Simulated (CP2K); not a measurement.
# GFN0-xTB run of C3H10PSi+ (SMILES C/C=C/[SiH2][PH3+])

Aim: the energy change on altering one bond length of C3H10PSi+ at GFN0-xTB, from 2 runs. 

The calculation is run with CP2K 2026.2.

## 1. The molecule

C3H10PSi+ has 15 atoms, charge +1, and is taken as a singlet. As SMILES, `C/C=C/[SiH2][PH3+]`. The shape is that of a GFN2-xTB optimisation. This is one conformer, not always the lowest.

Bond lengths: C1–C2 1.477 Å, C2–C3 1.337 Å, C3–Si4 1.864 Å, Si4–P5 2.381 Å, C1–H6 1.090 Å, C1–H7 1.090 Å, C1–H8 1.086 Å, C2–H9 1.090 Å, C3–H10 1.084 Å, Si4–H11 1.464 Å, Si4–H12 1.464 Å, P5–H13 1.379 Å, P5–H14 1.377 Å, P5–H15 1.377 Å. Some angles: C1–C2–C3 125.3°, C2–C3–Si4 125.7°, C3–Si4–P5 101.9°, C1–C2–H9 115.2°, C3–C2–H9 119.5°, C2–C1–H6 109.7°, C2–C1–H7 110.1°, C2–C1–H8 111.8°, C2–C3–H10 117.6°, Si4–C3–H10 116.6°.

## 2. A single-point energy at GFN0-xTB

gas.inp

```
&GLOBAL
  PROJECT gas
  RUN_TYPE ENERGY
  PRINT_LEVEL MEDIUM
&END

&FORCE_EVAL
  METHOD QS
  &DFT
    CHARGE 1
    &QS
      METHOD XTB
      EPS_DEFAULT 1.0E-10
      &XTB
        GFN_TYPE 0
        CHECK_ATOMIC_CHARGES F
      &END
    &END
    &POISSON
      PERIODIC NONE
      POISSON_SOLVER ANALYTIC
    &END
    &SCF
      SCF_GUESS ATOMIC
      EPS_SCF 1.0E-06
      MAX_SCF 150
      ADDED_MOS 4
      &DIAGONALIZATION
        ALGORITHM STANDARD
      &END
      &MIXING
        METHOD DIRECT_P_MIXING
        ALPHA 0.4
      &END
      &SMEAR ON
        METHOD FERMI_DIRAC
        ELECTRONIC_TEMPERATURE [K] 300
      &END
    &END
    # extra output
    &PRINT
      &MOMENTS
        PERIODIC F
        REFERENCE COM
        MAX_MOMENT 1
      &END
      &MO ON
        ENERGIES T
        OCCUPATION_NUMBERS T
        NDIGITS 6
        &EACH
          QS_SCF 0
        &END
        ADD_LAST NUMERIC
      &END
      &HIRSHFELD OFF
      &END
    &END
  &END
  &SUBSYS
    # vacuum box
    &CELL
      ABC 12 14.6 12.8
      PERIODIC NONE
    &END
    &COORD
      C      5.929840     4.657690     7.752565
      C      5.959140     5.987900     7.110775
      C      6.714560     6.321060     6.059455
      Si     6.752610     7.990480     5.231695
      P      5.368750     9.285790     6.671855
      H      4.929690     4.231140     7.670535
      H      6.144890     4.750140     8.816685
      H      6.644240     3.976170     7.299855
      H      5.294260     6.731240     7.551835
      H      7.360100     5.557020     5.641995
      H      6.011040     8.175890     3.983315
      H      7.978140     8.783680     5.337525
      H      5.289070    10.623830     6.349355
      H      4.021860     9.025730     6.795145
      H      5.693180     9.415840     8.003835
    &END
  &END
&END
```

Launch:

```sh
$ OMP_NUM_THREADS=1 cp2k.psmp -i gas.inp > gas.out 2>&1
```

Standard output:

```text
CP2K| version string:                                       CP2K version 2026.2
[...]
 GLOBAL| Method name                                                        CP2K
[...]
 GLOBAL| Run type                                                         ENERGY
[...]
                             - Atoms:                                         15
[...]
                             - Spherical basis functions:                     50
[...]
 Number of electrons:                                                         30
[...]
  Fermi energy:                                                -0.31420393704038
[...]
 TB_DIPOLE| Moment [Debye]         -0.88594104       4.78411913      -0.85442801
 TB_DIPOLE| Derivative [a.u.]       0.00000000       0.00000000       0.00000000
[...]
 ENERGY| Total FORCE_EVAL ( QS ) energy [hartree]            -14.473437211107802
[...]
```

It took 0.26 s on 1 thread of Arm Neoverse V1, shared host.

## 3. The distorted shape, same level

run.inp

```
&GLOBAL
   PROJECT run
   RUN_TYPE ENERGY
   PRINT_LEVEL MEDIUM
&END GLOBAL

&FORCE_EVAL
   METHOD QUICKSTEP
   &DFT
      CHARGE 1
      &QS
         METHOD XTB
         EPS_DEFAULT 1.0E-10
         &XTB
            GFN_TYPE 0
            CHECK_ATOMIC_CHARGES F
         &END XTB
      &END QS
      &POISSON
         PERIODIC NONE
         POISSON_SOLVER ANALYTIC
      &END POISSON
      &SCF
         SCF_GUESS ATOMIC
         EPS_SCF 1.0E-06
         MAX_SCF 150
         ADDED_MOS 4
         &DIAGONALIZATION
            ALGORITHM STANDARD
         &END DIAGONALIZATION
         &MIXING
            METHOD DIRECT_P_MIXING
            ALPHA 0.4
         &END MIXING
         &SMEAR ON
            METHOD FERMI_DIRAC
            ELECTRONIC_TEMPERATURE [K] 300
         &END SMEAR
      &END SCF
      &PRINT
         &MOMENTS
            PERIODIC F
            REFERENCE COM
            MAX_MOMENT 1
         &END MOMENTS
         &MO ON
            ENERGIES T
            OCCUPATION_NUMBERS T
            NDIGITS 6
            &EACH
               QS_SCF 0
            &END EACH
            ADD_LAST NUMERIC
         &END MO
         &HIRSHFELD OFF
         &END HIRSHFELD
      &END PRINT
   &END DFT
   &SUBSYS
      &CELL
         ABC 12.1 14.6 12.8
         PERIODIC NONE
      &END CELL
      &COORD
         C      5.918572     4.657690     7.752565
         C      5.947872     5.987900     7.110775
         C      6.703292     6.321060     6.059455
         Si     6.741342     7.990480     5.231695
         P      5.357482     9.285790     6.671855
         H      4.918422     4.231140     7.670535
         H      6.133622     4.750140     8.816685
         H      6.632972     3.976170     7.299855
         H      5.282992     6.731240     7.551835
         H      7.348832     5.557020     5.641995
         H      5.999772     8.175890     3.983315
         H      8.089408     8.862988     5.348106
         H      5.277802    10.623830     6.349355
         H      4.010592     9.025730     6.795145
         H      5.681912     9.415840     8.003835
      &END COORD
   &END SUBSYS
&END FORCE_EVAL
```

Launch:

```sh
$ OMP_NUM_THREADS=1 cp2k.psmp run.inp > run.out
```

Standard output:

```text
CP2K| version string:                                       CP2K version 2026.2
[...]
 GLOBAL| Method name                                                        CP2K
[...]
 GLOBAL| Run type                                                         ENERGY
[...]
                             - Atoms:                                         15
[...]
                             - Spherical basis functions:                     50
[...]
 Number of electrons:                                                         30
[...]
  Fermi energy:                                                -0.31596003017827
[...]
 TB_DIPOLE| Moment [Debye]         -1.46835735       4.46972857      -0.84026814
 TB_DIPOLE| Derivative [a.u.]       0.00000000       0.00000000       0.00000000
[...]
 ENERGY| Total FORCE_EVAL ( QS ) energy [hartree]            -14.467411227302085
[...]
```

It took 0.26 s on 1 thread of Arm Neoverse V1, shared host.

## 4. What came out

Level: GFN0-xTB.

| quantity | value |
| --- | --- |
| first shape: total energy | -14.47344 Eh |
| first shape: HOMO energy | -11.74 eV |
| first shape: LUMO energy | -7.65 eV |
| first shape: HOMO–LUMO gap | 4.09 eV |
| first shape: dispersion energy | -11.13 kJ/mol |
| distorted shape: total energy | -14.46741 Eh |
| distorted shape: HOMO energy | -11.74 eV |
| distorted shape: LUMO energy | -7.70 eV |
| distorted shape: HOMO–LUMO gap | 4.04 eV |
| distorted shape: dispersion energy | -11.07 kJ/mol |
| energy change with the Si4–H12 bond stretched from 1.464 to 1.610 Å | 0.164 eV |

What this shows: With the Si4–H12 bond stretched from 1.464 to 1.610 Å the energy rises by 0.16 eV (3.8 kcal/mol). The first shape isn't relaxed at this level, so the change isn't measured from a minimum. Mulliken charges (first shape) run from -0.28 on C3 to +1.10 on Si4.
